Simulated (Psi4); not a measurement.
# CH3Cl3Si (methyltrichlorosilane) at BHLYP/cc-pVDZ

Aim: the vertical ionisation energy of CH3Cl3Si (methyltrichlorosilane) at BHLYP/cc-pVDZ, from 2 runs. 

The results are computed with Psi4 1.11.

3 further runs of the same task are left out: 1 that didn't finish, 2 set aside as unsound or not needed.

## 1. The system as given

The species is CH3Cl3Si (8 atoms), meant as a singlet with charge 0. SMILES: `C[Si](Cl)(Cl)Cl`. Geometry: relaxed at PBE0-D4/def2-TZVP.

Bond lengths: C1–Si2 1.841 Å, Si2–Cl3 2.039 Å, Si2–Cl4 2.039 Å, Si2–Cl5 2.039 Å, C1–H6 1.092 Å, C1–H7 1.092 Å, C1–H8 1.092 Å. Some angles: C1–Si2–Cl3 110.7°, C1–Si2–Cl4 110.7°, C1–Si2–Cl5 110.6°, Cl3–Si2–Cl4 108.3°, Cl3–Si2–Cl5 108.3°, Cl4–Si2–Cl5 108.3°, Si2–C1–H6 110.0°, Si2–C1–H7 110.0°, Si2–C1–H8 110.0°, H6–C1–H7 109.0°.

## 2. Energy and gradient at BHLYP/cc-pVDZ

input.in

```
memory 1600 mb

molecule mol {
  0 1
  C     -0.728900    -0.279600     0.686100
  Si     0.568900     0.197900    -0.528700
  Cl     2.360400    -0.640000    -0.033600
  Cl     0.065900    -0.429500    -2.402200
  Cl     0.801200     2.223000    -0.573800
  H     -0.844500    -1.365200     0.700800
  H     -0.448300     0.061100     1.684800
  H     -1.682600     0.175200     0.410800
  symmetry c1
}

set basis cc-pVDZ
set puream true
set e_convergence 1e-09
set d_convergence 1e-08
set scf_type pk
set dft_radial_points 99
set dft_spherical_points 590

e_tot, wfn = gradient('bhhlyp', return_wfn=True)
```

The run is started by

```bash
$ psi4 -i input.in -o input.out -n 1
```

input.out (excerpt; [...] marks lines left out):

```text
[...]
  Running in c1 symmetry.
[...]
  Nuclear repulsion =  440.297333645516005
[...]
  Multiplicity = 1
[...]
  Nalpha       = 37
  Nbeta        = 37
[...]
    Number of basis functions: 101
[...]
   @RKS iter   1: -1710.01975111713659    1.65540e-02   5.13517e-03 ADIIS/DIIS
[...]
   @RKS iter  10: -1710.16126459480802   -8.86757e-12   5.91468e-09 DIIS
[...]
    Orbital Energies [Eh]
    ---------------------
    Doubly Occupied:
       1A   -102.812559     2A   -102.812555     3A   -102.812541
       4A    -67.276485     5A    -10.609231     6A     -9.892940
       7A     -9.892915     8A     -9.892902     9A     -7.542139
      10A     -7.542133    11A     -7.542118    12A     -7.537285
      13A     -7.537280    14A     -7.537265    15A     -7.537238
      16A     -7.537234    17A     -7.537218    18A     -5.723036
      19A     -3.987564    20A     -3.987564    21A     -3.984511
      22A     -0.985731    23A     -0.943281    24A     -0.943264
      25A     -0.833716    26A     -0.604634    27A     -0.517159
      28A     -0.517156    29A     -0.474172    30A     -0.474167
      31A     -0.473308    32A     -0.418071    33A     -0.418068
      34A     -0.391991    35A     -0.391983    36A     -0.386708
[...]
  @RKS Final Energy: -1710.16126459480802
   => Energetics <=
    Nuclear Repulsion Energy =            440.2973336455160052
    One-Electron Energy =               -3238.3287546462638602
    Two-Electron Energy =                1145.5411643855456987
    DFT Exchange-Correlation Energy =     -57.6710079796059958
    Empirical Dispersion Energy =           0.0000000000000000
    VV10 Nonlocal Energy =                  0.0000000000000000
    Total Energy =                      -1710.1612645948080171
[...]
 Multipole Moments:
 ------------------------------------------------------------------------------------
     Multipole            Electronic (a.u.)      Nuclear  (a.u.)        Total (a.u.)
 ------------------------------------------------------------------------------------
 L = 1.  Multiply by 2.5417464519 to convert [e a0] to [Debye]
 Dipole X            :          5.1886039           -5.8010641           -0.6124602
 Dipole Y            :          1.9089286           -2.1345418           -0.2256132
 Dipole Z            :         -4.8566870            5.4298757            0.5731888
 Magnitude           :                                                    0.8686508
[...]
  -Total Gradient:
     Atom            X                  Y                   Z
    ------   -----------------  -----------------  -----------------
       1        0.001663909173     0.000590000192    -0.001559301156
       2        0.005327304712     0.001927192853    -0.005000404594
       3       -0.009277995352     0.004311475827    -0.002517150640
       4        0.002561970683     0.003225128976     0.009702766538
       5       -0.001231669332    -0.010431402980     0.000264703860
       6        0.000190037683     0.001002818133    -0.000100607395
       7       -0.000153075858    -0.000260955879    -0.000941936941
       8        0.000923922347    -0.000364791085     0.000153521622
[...]
```

It took 92 s on 1 thread of Intel Xeon 6975P-C (Granite Rapids), shared host; peak memory 0.79 GiB.

## 3. The doublet cation: the energy at UBHLYP/cc-pVDZ

ch3cl3si.xyz

```xyz
8
CH3Cl3Si
C     -0.728900    -0.279600     0.686100
Si     0.568900     0.197900    -0.528700
Cl     2.360400    -0.640000    -0.033600
Cl     0.065900    -0.429500    -2.402200
Cl     0.801200     2.223000    -0.573800
H     -0.844500    -1.365200     0.700800
H     -0.448300     0.061100     1.684800
H     -1.682600     0.175200     0.410800
```

job.py

```python
import psi4

psi4.set_memory(1600000000)
psi4.set_num_threads(1)
psi4.set_output_file('psi4.out', False)

with open('ch3cl3si.xyz') as f:
    atoms = ''.join(f.readlines()[2:])
molecule = psi4.geometry('1 2\n' + atoms + 'symmetry c1')

options = {'reference': 'uks', 'puream': True, 'e_convergence': 1e-09, 'd_convergence': 1e-08, 'scf_type': 'pk', 'dft_radial_points': 99, 'dft_spherical_points': 590, 'maxiter': 200}
psi4.set_options(options)

e_tot, wfn = psi4.energy('bhhlyp/cc-pVDZ', return_wfn=True)
psi4.oeprop(wfn, 'MULLIKEN_CHARGES', 'MAYER_INDICES', 'WIBERG_LOWDIN_INDICES')
print(f'total energy {e_tot:.8f} hartree = {e_tot * 27.211386:.5f} eV')
```

The run is started by

```bash
$ python job.py
```

psi4.out (excerpt; [...] marks lines left out):

```text
[...]
  Running in c1 symmetry.
[...]
  Nuclear repulsion =  440.297333645516005
[...]
  Multiplicity = 2
[...]
  Nalpha       = 37
  Nbeta        = 36
[...]
    Number of basis functions: 101
[...]
   @UKS iter   1: -1709.60411059750186    4.32195e-01   4.90628e-03 ADIIS/DIIS
[...]
   @UKS iter  15: -1709.73733982906174   -4.66116e-11   8.86657e-09 DIIS
[...]
   @S^2 Observed:                7.610587549E-01
[...]
  @UKS Final Energy: -1709.73733982906174
   => Energetics <=
    Nuclear Repulsion Energy =            440.2973336455160052
    One-Electron Energy =               -3221.6589094855430631
    Two-Electron Energy =                1129.0967030802175941
    DFT Exchange-Correlation Energy =     -57.4724670692522963
    Empirical Dispersion Energy =           0.0000000000000000
    VV10 Nonlocal Energy =                  0.0000000000000000
    Total Energy =                      -1709.7373398290617388
[...]
 Multipole Moments:
 ------------------------------------------------------------------------------------
     Multipole            Electronic (a.u.)      Nuclear  (a.u.)        Total (a.u.)
 ------------------------------------------------------------------------------------
 L = 1.  Multiply by 2.5417464519 to convert [e a0] to [Debye]
 Dipole X            :          5.3828167           -5.8010641           -0.4182474
 Dipole Y            :          1.9812639           -2.1345418           -0.1532780
 Dipole Z            :         -5.0382796            5.4298757            0.3915961
 Magnitude           :                                                    0.5931042
[...]
  Mulliken Charges: (a.u.)
   Center  Symbol    Alpha    Beta     Spin     Total
       1     C     3.10029  3.10159 -0.00130 -0.20188
       2    SI     6.66323  6.77484 -0.11161  0.56193
       3    CL     8.63460  8.26343  0.37117  0.10197
       4    CL     8.63459  8.26347  0.37112  0.10195
       5    CL     8.63472  8.26314  0.37158  0.10214
       6     H     0.44419  0.44451 -0.00032  0.11130
       7     H     0.44419  0.44451 -0.00032  0.11131
       8     H     0.44419  0.44451 -0.00032  0.11129
   Total alpha = 37.00000, Total beta = 36.00000, Total charge =  1.00000
[...]
```

Standard output:

```text
total energy -1709.73733983 hartree = -46524.32271 eV
```

Wall time 59 s (1 thread of Intel Xeon 6975P-C (Granite Rapids), shared host); peak memory 0.79 GiB.

## 4. Outcome

At BHLYP/cc-pVDZ:

| quantity | value |
| --- | --- |
| singlet CH3Cl3Si: total energy | -1710.16126 Eh |
| singlet CH3Cl3Si: dipole moment | 2.21 D |
| singlet CH3Cl3Si: HOMO energy | -10.34 eV |
| singlet CH3Cl3Si: LUMO energy | 1.57 eV |
| singlet CH3Cl3Si: HOMO–LUMO gap | 11.91 eV |
| singlet CH3Cl3Si: largest force on an atom | 0.542 eV/Å |
| doublet cation: total energy | -1709.73734 Eh |
| doublet cation: HOMO energy (highest over α and β) | -15.89 eV |
| doublet cation: LUMO energy (lowest over α and β) | -12.73 eV |
| doublet cation: ⟨S²⟩ | 0.761 |
| vertical ionisation energy (to the doublet cation) | 11.536 eV |

Removing an electron at fixed nuclei costs 11.54 eV (1113 kJ/mol). The largest force (singlet CH3Cl3Si) is 0.54 eV/Å: the shape isn't a stationary point for this species at this level. −ε(HOMO) before ionisation, 10.34 eV, is 1.20 eV below this ionisation energy. Mulliken charges (doublet cation) run from -0.20 on C1 to +0.56 on Si2.
